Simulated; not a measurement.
# Mn3O: one candidate structure, part 4 of 4

Aim: relax Mn3O from this start, Ni3Sn (D0_19) type (P6_3/mmc, No. 194), and see where it ends.

DFT PBE, scalar-relativistic, plane waves, PAW. Earlier steps stand in the parts before.

## 5. Relaxing cell and atoms

File input.yaml:

```yaml
crystal:
  lattice:
    - [6.2149294822, 0.0, 0.0]
    - [-3.1074647411, 5.3822868144, 0.0]
    - [0.0, 0.0, 2.47653411]
  atoms:
    - { symbol: Mn, position: [0.8143825832, 0.6287651664, 0.25] }
    - { symbol: Mn, position: [0.1856174168, 0.8143825832, 0.75] }
    - { symbol: Mn, position: [0.3712348336, 0.1856174168, 0.25] }
    - { symbol: Mn, position: [0.1856174168, 0.3712348336, 0.75] }
    - { symbol: Mn, position: [0.8143825832, 0.1856174168, 0.25] }
    - { symbol: Mn, position: [0.6287651664, 0.8143825832, 0.75] }
    - { symbol: O, position: [0.3333333333, 0.6666666667, 0.25] }
    - { symbol: O, position: [0.6666666667, 0.3333333333, 0.75] }
basis:
  ecutwfc: 420
kpoints:
  mp_grid: { grid: [6, 6, 16] }
hamiltonian:
  xc: pbe
scf:
  occupations: { method: gaussian, width: 0.1 }
output:
  forces: true
  stress: true
  eigenvalues: true
relax:
  adjacent_minimum: "off"
  f_tol: 0.01
  max_steps: 80
  cell: { stress_tol: 0.05 }
```

Launch:

```console
dft run input.yaml --threads 1 --pin off --max-ram 2560MiB --backend cpu --events-out ev --progress --plain --runs-dir out
```

Log:

```text
Warning: RAYON_NUM_THREADS=1 ignored (pool sized by the plan → 1); use --threads N
Engine: dft, aarch64-unknown-linux-gnu
Pseudopotentials: kind: paw
Pseudopotential: Mn, paw, valence charge 15, recommended cutoff 420 eV (normal), Mn.paw
Pseudopotential: O, paw, valence charge 6, recommended cutoff 420 eV (normal), O.paw
Functional definition: PBE
  parameter kappa = 0.804
  parameter beta = 0.06672455060314922
  exchange = pbe_x(kappa = kappa, mu = beta*pi^2/3)
  correlation = pbe_c(beta = beta)
Crystal: 8 atoms, lattice volume = 82.841 Å³
Basis set: ecut = 420 eV, 1623 PW (Γ), exchange–correlation on 90×90×36 points (8 copies of the dense FFT grid, shifted against one another)
Bands: 62, of which v1, the nominal top of the filled ones, is band 51 counted from 1 (50 counted from 0)
Symmetry: 24 space group operations
Space group: P63/mmc (ITA 194), of the structure as read, at distance tolerance 4.4e-5 Å
k-points: 63 of 576
Non-local potential: Mn, projectors of the file, l = 0: 3, l = 1: 2, l = 2: 3, l = 3: 1
Non-local potential: O, projectors of the file, l = 0: 2, l = 1: 2, l = 2: 1
PAW form: soft (Blöchl's): semilocal exchange-correlation on the pseudo side does not see the compensation charge
PAW one-centre angular grid: Mn, 590 points (default); XC on 64 Gauss nodes
PAW one-centre angular grid: O, 110 points (default); XC on 64 Gauss nodes
Initial density: superposition of atomic densities (neutral atoms: chi_scale 0, normalization atom), corrected by the library's trained network
Initial wavefunctions: pseudopotential atomic-orbital guess
Functional: x = pbe(κ = 0.804, μ = 0.2195149727645171), c = pbe(β = 0.06672455060314922)
SCF iter   1: F=—  HF=-24523.320635 eV  |F-HF|=—  |Δ(HF+E_count)|=         —  Δρ=1.60e-2  dr2=7.06e-2  ethr=1.77e-3  ⟨swp⟩=5.2  Hψ=12566  notcnv=0
preconditioner: auto → Kerker (q_TF=auto, 2.825 Å⁻¹)  [metal: Δε(μ)=0.011 eV  Ē_g=5.572 eV  σ=0.100 eV  W_gap=0.06  n_scr=32 (ndim 8)  ℏωp=30.0 eV  f_vac=0.000  D(μ)=10.50/eV (n_scr^D=146)]
SCF iter   2: F=—  HF=-24523.302448 eV  |F-HF|=—  |Δ(HF+E_count)|=   1.82e-2  Δρ=6.33e-3  dr2=1.42e-2  ethr=6.92e-5  ⟨swp⟩=2.0  Hψ=7293  notcnv=0  defer=39
SCF iter   3: F=—  HF=-24523.301598 eV  |F-HF|=—  |Δ(HF+E_count)|=   8.51e-4  Δρ=1.69e-3  dr2=2.85e-3  ethr=1.39e-5  ⟨swp⟩=2.1  Hψ=5277  notcnv=0  defer=39
SCF iter   4: F=—  HF=-24523.301405 eV  |F-HF|=—  |Δ(HF+E_count)|=   1.92e-4  Δρ=6.60e-4  dr2=4.66e-4  ethr=2.79e-6  ⟨swp⟩=2.0  Hψ=4959  notcnv=0  defer=39
SCF iter   5: F=—  HF=-24523.301326 eV  |F-HF|=—  |Δ(HF+E_count)|=   7.99e-5  Δρ=2.24e-4  dr2=8.91e-5  ethr=4.57e-7  ⟨swp⟩=2.3  Hψ=5935  notcnv=0  defer=39
SCF iter   6: F=—  HF=-24523.301293 eV  |F-HF|=—  |Δ(HF+E_count)|=   3.21e-5  Δρ=8.02e-5  dr2=6.94e-6  ethr=8.73e-8  ⟨swp⟩=2.0  Hψ=5107  notcnv=0  defer=39
SCF iter   7: F=—  HF=-24523.301293 eV  |F-HF|=—  |Δ(HF+E_count)|=   7.74e-7  Δρ=3.55e-5  dr2=1.19e-6  ethr=6.81e-9  ⟨swp⟩=2.0  Hψ=5505  notcnv=0  defer=39
SCF iter   8: F=-24523.301293 eV  HF=-24523.301293 eV  |F-HF|=5.34e-9  |Δ(HF+E_count)|=   2.97e-8  Δρ=8.99e-6  dr2=7.72e-8  ethr=9.80e-11  ⟨swp⟩=8.0  Hψ=18106  notcnv=0
SCF 1 converged in 8 iterations: F = -24523.301293 eV  dr2 = 7.72e-8
relax step   1: F+E_penalty+E_count = -24523.30129270 eV  Δ(F+E_penalty+E_count) = +0.000e0 eV  max|allowed force component| = 2.432e-2 eV/Å  Δτ_max = 0.0000 Å  P = +0.297 GPa  Ω = 82.841 Å³  (8 SCF iters, dr2 threshold 1.00e-7 eV, accepted)
Crystal: 8 atoms, lattice volume = 82.917 Å³
Basis set: ecut = 420 eV, 1629 PW (Γ), exchange–correlation on 90×90×36 points (8 copies of the dense FFT grid, shifted against one another)
Initial density: handed on by an earlier stage of this run
Initial wavefunctions: those handed on with the density
iter 1 solved again at ethr=5.72e-8 eV; its pass at ethr=3.10e-3 eV (dr2=5.83e-5 eV) is discarded
SCF iter   1: F=—  HF=-24523.301537 eV  |F-HF|=—  |Δ(HF+E_count)|=         —  Δρ=3.39e-4  dr2=5.97e-5  ethr=5.72e-8  ⟨swp⟩=2.7  Hψ=15762  notcnv=0
preconditioner: auto → Kerker (q_TF=auto, 2.824 Å⁻¹)  [metal: Δε(μ)=0.004 eV  Ē_g=5.591 eV  σ=0.100 eV  W_gap=0.02  n_scr=32 (ndim 8)  ℏωp=30.0 eV  f_vac=0.000  D(μ)=10.51/eV (n_scr^D=146)]
SCF iter   2: F=—  HF=-24523.301530 eV  |F-HF|=—  |Δ(HF+E_count)|=   7.76e-6  Δρ=1.50e-4  dr2=1.50e-5  ethr=5.72e-8  ⟨swp⟩=2.0  Hψ=4212  notcnv=0
SCF iter   3: F=—  HF=-24523.301526 eV  |F-HF|=—  |Δ(HF+E_count)|=   3.58e-6  Δρ=4.58e-5  dr2=1.68e-6  ethr=1.47e-8  ⟨swp⟩=2.3  Hψ=4718  notcnv=0
iter 4 did not close the SCF: its close was put off for the readings that it lacked (scf_convergence_deferred on its scf_iter line)
SCF iter   4: F=-24523.301526 eV  HF=-24523.301526 eV  |F-HF|=6.49e-8  |Δ(HF+E_count)|=   3.86e-7  Δρ=1.50e-5  dr2=1.04e-7  ethr=1.65e-9  ⟨swp⟩=2.0  Hψ=5393  notcnv=0
iter 5 did not close the SCF: its close was put off for the readings that it lacked (scf_convergence_deferred on its scf_iter line)
SCF iter   5: F=-24523.301526 eV  HF=-24523.301526 eV  |F-HF|=2.31e-8  |Δ(HF+E_count)|=   1.22e-8  Δρ=7.16e-6  dr2=3.24e-8  ethr=1.02e-10  ⟨swp⟩=2.0  Hψ=6830  notcnv=0
SCF iter   6: F=-24523.301526 eV  HF=-24523.301526 eV  |F-HF|=2.92e-9  |Δ(HF+E_count)|=   3.99e-9  Δρ=2.48e-6  dr2=4.57e-9  ethr=3.17e-11  ⟨swp⟩=2.0  Hψ=11383  notcnv=0
SCF 2 converged in 6 iterations: F = -24523.301526 eV  dr2 = 4.57e-9
relax step   2: F+E_penalty+E_count = -24523.30152574 eV  Δ(F+E_penalty+E_count) = -2.330e-4 eV  max|allowed force component| = 1.849e-2 eV/Å  Δτ_max = 0.0004 Å  P = +0.147 GPa  Ω = 82.917 Å³  energy of the carried Pulay correction = -1.542e-4 eV  (6 SCF iters, dr2 threshold 6.89e-7 eV, accepted)
Crystal: 8 atoms, lattice volume = 82.978 Å³
iter 1 solved again at ethr=8.50e-8 eV; its pass at ethr=3.10e-3 eV (dr2=8.67e-5 eV) is discarded
SCF iter   1: F=—  HF=-24523.301526 eV  |F-HF|=—  |Δ(HF+E_count)|=         —  Δρ=3.24e-4  dr2=8.54e-5  ethr=8.50e-8  ⟨swp⟩=2.0  Hψ=15479  notcnv=0
preconditioner: auto → Kerker (q_TF=auto, 2.824 Å⁻¹)  [metal: Δε(μ)=0.001 eV  Ē_g=5.584 eV  σ=0.100 eV  W_gap=0.01  n_scr=32 (ndim 8)  ℏωp=30.0 eV  f_vac=0.000  D(μ)=10.55/eV (n_scr^D=146)]
SCF iter   2: F=—  HF=-24523.301519 eV  |F-HF|=—  |Δ(HF+E_count)|=   7.15e-6  Δρ=1.63e-4  dr2=3.75e-5  ethr=8.37e-8  ⟨swp⟩=1.0  Hψ=3906  notcnv=0
SCF iter   3: F=—  HF=-24523.301511 eV  |F-HF|=—  |Δ(HF+E_count)|=   7.75e-6  Δρ=3.65e-5  dr2=3.30e-6  ethr=3.68e-8  ⟨swp⟩=2.0  Hψ=5087  notcnv=0
SCF iter   4: F=—  HF=-24523.301511 eV  |F-HF|=—  |Δ(HF+E_count)|=   6.98e-7  Δρ=2.10e-5  dr2=4.26e-7  ethr=3.23e-9  ⟨swp⟩=2.0  Hψ=5369  notcnv=0
iter 5 did not close the SCF: its close was put off for the readings that it lacked (scf_convergence_deferred on its scf_iter line)
SCF iter   5: F=-24523.301511 eV  HF=-24523.301511 eV  |F-HF|=8.40e-8  |Δ(HF+E_count)|=   6.94e-8  Δρ=1.13e-5  dr2=1.11e-7  ethr=4.18e-10  ⟨swp⟩=2.0  Hψ=5154  notcnv=0
SCF iter   6: F=-24523.301511 eV  HF=-24523.301511 eV  |F-HF|=3.20e-9  |Δ(HF+E_count)|=   2.12e-8  Δρ=3.50e-6  dr2=1.14e-8  ethr=1.09e-10  ⟨swp⟩=3.0  Hψ=13222  notcnv=0
SCF 3 converged in 6 iterations: F = -24523.301511 eV  dr2 = 1.14e-8
relax step   3: F+E_penalty+E_count = -24523.30151067 eV  Δ(F+E_penalty+E_count) = +1.507e-5 eV  max|allowed force component| = 4.355e-3 eV/Å  Δτ_max = 0.0009 Å  P = -0.004 GPa  Ω = 82.978 Å³  energy of the carried Pulay correction = -2.797e-4 eV  (6 SCF iters, dr2 threshold 1.12e-7 eV, accepted)
Initial wavefunctions: pseudopotential atomic-orbital guess (no wavefunctions were taken with the density)
iter 1 solved again at ethr=8.88e-8 eV; its pass at ethr=3.10e-3 eV (dr2=9.06e-5 eV) is discarded
SCF iter   1: F=—  HF=-24523.301791 eV  |F-HF|=—  |Δ(HF+E_count)|=         —  Δρ=2.34e-5  dr2=3.74e-8  ethr=8.88e-8  ⟨swp⟩=3.5  Hψ=24019  notcnv=0
preconditioner: auto → Kerker (q_TF=auto, 2.824 Å⁻¹)  [metal: Δε(μ)=0.002 eV  Ē_g=5.585 eV  σ=0.100 eV  W_gap=0.01  n_scr=32 (ndim 8)  ℏωp=30.0 eV  f_vac=0.000  D(μ)=10.54/eV (n_scr^D=146)]
SCF iter   2: F=—  HF=-24523.301798 eV  |F-HF|=—  |Δ(HF+E_count)|=   7.83e-6  Δρ=1.21e-5  dr2=1.44e-8  ethr=3.67e-11  ⟨swp⟩=2.9  Hψ=8475  notcnv=0
SCF iter   3: F=—  HF=-24523.301799 eV  |F-HF|=—  |Δ(HF+E_count)|=   2.82e-7  Δρ=1.83e-6  dr2=3.34e-9  ethr=1.41e-11  ⟨swp⟩=2.0  Hψ=5452  notcnv=0
SCF iter   4: F=—  HF=-24523.301799 eV  |F-HF|=—  |Δ(HF+E_count)|=  3.78e-10  Δρ=6.91e-7  dr2=1.01e-9  ethr=3.27e-12  ⟨swp⟩=2.0  Hψ=5273  notcnv=0
SCF iter   5: F=—  HF=-24523.301799 eV  |F-HF|=—  |Δ(HF+E_count)|=  8.00e-11  Δρ=4.08e-7  dr2=2.50e-10  ethr=1.00e-12  ⟨swp⟩=2.0  Hψ=5063  notcnv=0
SCF iter   6: F=-24523.301799 eV  HF=-24523.301799 eV  |F-HF|=1.46e-11  |Δ(HF+E_count)|=  3.64e-11  Δρ=2.02e-7  dr2=2.75e-11  ethr=1.00e-12  ⟨swp⟩=4.6  Hψ=14033  notcnv=0
SCF 4 converged in 6 iterations: F = -24523.301799 eV  dr2 = 2.75e-11
relax step   4: F+E_penalty+E_count = -24523.30179878 eV  Δ(F+E_penalty+E_count) = -2.881e-4 eV  max|allowed force component| = 4.278e-3 eV/Å  Δτ_max = 0.0000 Å  P = +0.001 GPa  Ω = 82.978 Å³  stress off target by 6.04e-3 GPa  SCF on the basis re-selected at this cell (its energy is not comparable with the rows above)  (6 SCF iters)
basis re-selected at this cell: Δ(F+E_penalty+E_count) = -2.881e-4 eV, ΔP = +0.005 GPa vs the last step (what re-selecting the basis moved, of the pressure what is left beyond the Pulay correction that the steps carried, after the strain that the cell walked since its last selection, with what the two solves' SCF thresholds leave and, on support functions, any second-order correction that the steps lacked; it is no measure of the basis error at this ecutwfc). This SCF's stress stands 6.04e-3 GPa from its target on what of the cell is left free (relax.cell.stress_tol is 5.00e-2 GPa) and its largest allowed force component is 4.28e-3 eV/Å (relax.f_tol is 1.00e-2 eV/Å): within both
SCF converged after 6 iterations
Free energy (F): -24523.301799 eV
Harris-Foulkes:  -24523.301799 eV  (|F-HF|=1.46e-11)
Internal energy: -24523.249074 eV  (E = F + TS)
E sigma→0 (E₀):  -24523.275436 eV
Entropy (-TS):   -0.052725 eV (-6.591 meV/atom)
Fermi energy:    17.608159 eV
--- Per-component energies (eV) ---
  E_band       = -1137.407589
  E_kinetic    = 2204.764110
  E_local      = -11243.113310  (includes V_loc(G=0)·N_el)
  E_nonlocal   = 1532.778588
  E_hartree    = 4644.556070
  E_xc         = -836.895510
  E_vxc        = -1071.731965  (∫ρ·V_xc dr)
  E_paw        = -8106.057458  (= ΣΔE_a)
  E_vpaw       = -1849.221608  (= ΣTr[D̂ρ^β])
  E_aug_tail   = 0.004806  (compensation charges beyond the density's cutoff)
  E_ewald      = -12719.286371
  E_smearing   = -0.052725  (= −TS)
  E_closure    = -0.000000  (closes the sum)
  Σ components = -24523.301799   (vs F -24523.301799, Δ=0.00e0)
--- Forces (eV/Å), atoms counted from 1 ---
  atom   1  Mn    -0.00000000     0.00427844    -0.00000000
  atom   2  Mn    -0.00370524     0.00213922    -0.00000000
  atom   3  Mn    -0.00370524    -0.00213922    -0.00000000
  atom   4  Mn     0.00000000    -0.00427844     0.00000000
  atom   5  Mn     0.00370524    -0.00213922     0.00000000
  atom   6  Mn     0.00370524     0.00213922     0.00000000
  atom   7  O      0.00000000     0.00000000    -0.00000000
  atom   8  O      0.00000000    -0.00000000     0.00000000
  max |Σ_I F_I| component: 8.67e-18 eV/Å
--- Stress (GPa, compression-positive) ---
       -0.001522       0.000000       0.000000
        0.000000      -0.001522       0.000000
        0.000000       0.000000       0.006037
  P = ⅓ Tr σ = 0.0010 GPa (0.010 kbar)
--- Band table (eV; the first three rows and the last of 63) ---
  k-point 0: bands = ["-61.8584", "-61.7995", "-61.7995", "-61.7066", "-61.7066", "-61.6711", "-30.8538", "-30.7829", "-30.7220", "-30.7220", "-30.7106", "-30.7106", "-30.5316", "-30.4547", "-30.4415", "-30.4415", "-30.3811", "-30.3811", "-30.2566", "-30.2566", "-30.2273", "-30.2273", "-30.2040", "-30.0831", "-4.0931", "-3.9487", "9.3517", "9.3517", "9.8004", "9.8004", "11.8442", "12.1868", "12.3886", "13.7334", "13.8431", "13.8431", "13.8480", "14.8936", "14.8936", "16.0584", "16.3113", "16.5263", "16.5263", "16.5865", "16.6360", "16.6360", "16.8615", "16.8615", "16.9205", "16.9205", "16.9633", "16.9633", "17.1795", "17.1795", "18.2982", "18.2982", "18.3922", "18.5490", "18.8333", "18.9023", "18.9023", "19.4804"]
  k-point 1: bands = ["-61.8545", "-61.7966", "-61.7966", "-61.7054", "-61.7054", "-61.6708", "-30.8495", "-30.7747", "-30.7195", "-30.7195", "-30.7083", "-30.7083", "-30.5477", "-30.4617", "-30.4617", "-30.4535", "-30.3727", "-30.3727", "-30.2951", "-30.2951", "-30.2222", "-30.2071", "-30.2071", "-30.0883", "-4.0580", "-3.9179", "9.3856", "9.3856", "9.8534", "9.8534", "11.8240", "11.9951", "12.2160", "13.8399", "13.9079", "13.9079", "14.0318", "14.9111", "14.9111", "16.1694", "16.2999", "16.4209", "16.4209", "16.4906", "16.4906", "16.5149", "16.6208", "16.6208", "16.8746", "16.8746", "17.1526", "17.1526", "17.2536", "17.2536", "18.1852", "18.4785", "18.4785", "18.7135", "18.8534", "18.9260", "18.9260", "19.3438"]
  k-point 2: bands = ["-61.8434", "-61.7881", "-61.7881", "-61.7022", "-61.7022", "-61.6702", "-30.8375", "-30.7507", "-30.7136", "-30.7136", "-30.7045", "-30.7045", "-30.5909", "-30.5038", "-30.5038", "-30.4527", "-30.3609", "-30.3609", "-30.3609", "-30.3609", "-30.2733", "-30.1924", "-30.1924", "-30.1038", "-3.9565", "-3.8287", "9.4791", "9.4791", "9.9971", "9.9971", "11.3392", "11.4959", "12.3461", "14.0945", "14.0945", "14.1141", "14.3820", "14.9247", "14.9247", "16.0996", "16.0996", "16.1290", "16.1290", "16.2563", "16.3232", "16.4796", "16.4796", "16.4798", "16.8611", "16.8611", "17.3535", "17.3535", "17.3741", "17.3741", "17.9000", "18.7957", "18.7957", "18.8724", "18.8981", "18.9835", "18.9835", "19.0240"]
  k-point 62: bands = ["-61.7097", "-61.7097", "-61.6993", "-61.6993", "-61.6988", "-61.6988", "-30.8974", "-30.8974", "-30.8798", "-30.8798", "-30.8259", "-30.8259", "-30.6082", "-30.6082", "-30.5341", "-30.5341", "-30.4618", "-30.4618", "-30.4129", "-30.4129", "-30.2853", "-30.2853", "-30.2668", "-30.2668", "-3.0427", "-3.0427", "8.2880", "8.2880", "10.2662", "10.2662", "10.3209", "10.3209", "14.2439", "14.2439", "14.6542", "14.6542", "14.8262", "14.8262", "15.2636", "15.2636", "15.3212", "15.3212", "15.7848", "15.7848", "17.0402", "17.0402", "17.1542", "17.1542", "17.3240", "17.3240", "18.2062", "18.2062", "18.3803", "18.3803", "18.8130", "18.8130", "18.8969", "18.8969", "19.1223", "19.1223", "19.5043", "19.5043"]
--- Relaxed structure (3 steps of the walk, 3 accepted, 1 SCFs on fresh bases) ---
  F+E_penalty+E_count = -24523.30179878 eV   max|allowed force component| = 4.278e-3 eV/Å   (the final SCF, on the basis selected at the relaxed cell)
  cell:  # Å, volume = 82.9778 Å³
    - [6.223112176150711, -7.321998536856016e-34, -9.724529306761897e-35]
    - [-3.1115560880753557, 5.389373235146777, -1.1238023942725967e-34]
    - [-3.8750445360118776e-35, -7.408173377669766e-35, 2.4740940137560274]
  atoms:
    - { symbol: Mn, position: [0.8144990709492397, 0.6289981418984794, 0.25] }
    - { symbol: Mn, position: [0.18550092905076024, 0.8144990709492397, 0.75] }
    - { symbol: Mn, position: [0.37100185810152053, 0.18550092905076027, 0.25] }
    - { symbol: Mn, position: [0.18550092905076027, 0.37100185810152053, 0.75] }
    - { symbol: Mn, position: [0.8144990709492396, 0.18550092905076027, 0.25] }
    - { symbol: Mn, position: [0.6289981418984794, 0.8144990709492397, 0.75] }
    - { symbol: O, position: [0.3333333333333333, 0.6666666666666667, 0.25] }
    - { symbol: O, position: [0.6666666666666667, 0.33333333333333326, 0.75] }
```

It took 2.7 min on 1 thread of Arm Neoverse N1, shared host; peak memory 0.53 GiB.

Step by step:

```csv
step,energy from step 1 (eV/cell),largest force component (eV/Å),pressure (GPa),volume (Å³)
1,0.0000,0.0243,0.30,82.84
2,-0.0002,0.0185,0.15,82.92
3,-0.0002,0.0044,0.00,82.98
4,-0.0005,0.0043,0.00,82.98
```

Step 1 is the start. Step 4 repeats the geometry before it on a plane-wave basis chosen anew for that cell, so its energy need not be comparable with the rows above.

|  | before | after | change |
| --- | --- | --- | --- |
| a (Å) | 6.215 | 6.223 | +0.1 % |
| b (Å) | 6.215 | 6.223 | +0.1 % |
| c (Å) | 2.477 | 2.474 | -0.1 % |
| volume (Å³/atom) | 10.36 | 10.37 | +0.2 % |
| shortest distance (Å) | 2.015 | 2.017 | +0.1 % |
| space group (0.01 Å) | P6_3/mmc | P6_3/mmc | same |

The run keeps the 24 symmetry operations of the start, so it could not have lowered the symmetry.

## 6. Changed: mp_grid.grid [4, 4, 11], dr2_threshold 1.0e-11

File input.yaml:

```yaml
crystal:
  lattice:
    - [6.2231121762, 0.0, 0.0]
    - [-3.1115560881, 5.3893732351, 0.0]
    - [0.0, 0.0, 2.4740940138]
  atoms:
    - { symbol: Mn, position: [0.8144990709, 0.6289981419, 0.25] }
    - { symbol: Mn, position: [0.1855009291, 0.8144990709, 0.75] }
    - { symbol: Mn, position: [0.3710018581, 0.1855009291, 0.25] }
    - { symbol: Mn, position: [0.1855009291, 0.3710018581, 0.75] }
    - { symbol: Mn, position: [0.8144990709, 0.1855009291, 0.25] }
    - { symbol: Mn, position: [0.6289981419, 0.8144990709, 0.75] }
    - { symbol: O, position: [0.3333333333, 0.6666666667, 0.25] }
    - { symbol: O, position: [0.6666666667, 0.3333333333, 0.75] }
basis:
  ecutwfc: 420
kpoints:
  mp_grid: { grid: [4, 4, 11] }
hamiltonian:
  xc: pbe
scf:
  occupations: { method: gaussian, width: 0.1 }
  convergence: { dr2_threshold: 1.0e-11 }
output:
  forces: true
  eigenvalues: true
  stress: true
```

Launch:

```console
dft run input.yaml --threads 1 --pin off --max-ram 2560MiB --backend cpu --events-out ev --progress --plain --runs-dir out
```

Log (excerpt; [...] marks lines left out):

```text
Warning: RAYON_NUM_THREADS=1 ignored (pool sized by the plan → 1); use --threads N
[...]
[... 4 set-up lines as earlier in the session ...]
[...]
Crystal: 8 atoms, lattice volume = 82.978 Å³
[...]
  atom   5  Mn    -0.00434271     0.00250726     0.00000000
  atom   6  Mn    -0.00434271    -0.00250726     0.00000000
  atom   7  O      0.00000000    -0.00000000    -0.00000000
  atom   8  O      0.00000000     0.00000000     0.00000000
[...]
--- Stress (GPa, compression-positive) ---
       -0.113599      -0.000000       0.000000
       -0.000000      -0.113599       0.000000
        0.000000       0.000000       0.116638
  P = ⅓ Tr σ = -0.0369 GPa (-0.369 kbar)
--- Band table (eV; the first three rows and the last of 24) ---
[...]
```

It took 20 s on 1 thread of Arm Neoverse N1, shared host; peak memory 0.39 GiB.

| run | ending | energy change | pressure (GPa) | gap (eV) | force (eV/Å) | cycles | time |
| --- | --- | --- | --- | --- | --- | --- | --- |
| step 5 | converged | 0 | 0.0 | 0.00 | 0.00 | - | 2.7 min |
| variant | converged | -0.9 meV/atom | 0.0 | 0.00 | 0.01 | 13 | 20 s |

Changing the k-point mesh and convergence setting moves the energy by -0.9 meV/atom. The energy is not variational in the mesh, so the sign tells nothing.

## 7. Results

What follows sums up all 4 parts. Changes of volume or cell count from the first structure of part 1.

Formation energies count from the elements, computed with the same settings in runs not shown here.

| quantity | value |
| --- | --- |
| cell | a = 6.223 Å, b = 6.223 Å, c = 2.474 Å, α = 90.00°, β = 90.00°, γ = 120.00° |
| space group | P6_3/mmc (No. 194) |
| volume | 10.37 Å³/atom |
| gap on the mesh | none (metal) |
| formation energy from the elements | -0.023 eV/atom |

In words: The space group stayed P6_3/mmc, and from the first guess the volume went from 11.82 to 10.37 Å³/atom. With -0.02 eV/atom it lies under the elements, which doesn't yet make it stable against other compounds of them. Some metallic runs here have no spin polarisation while others do, so their energies compare only roughly.
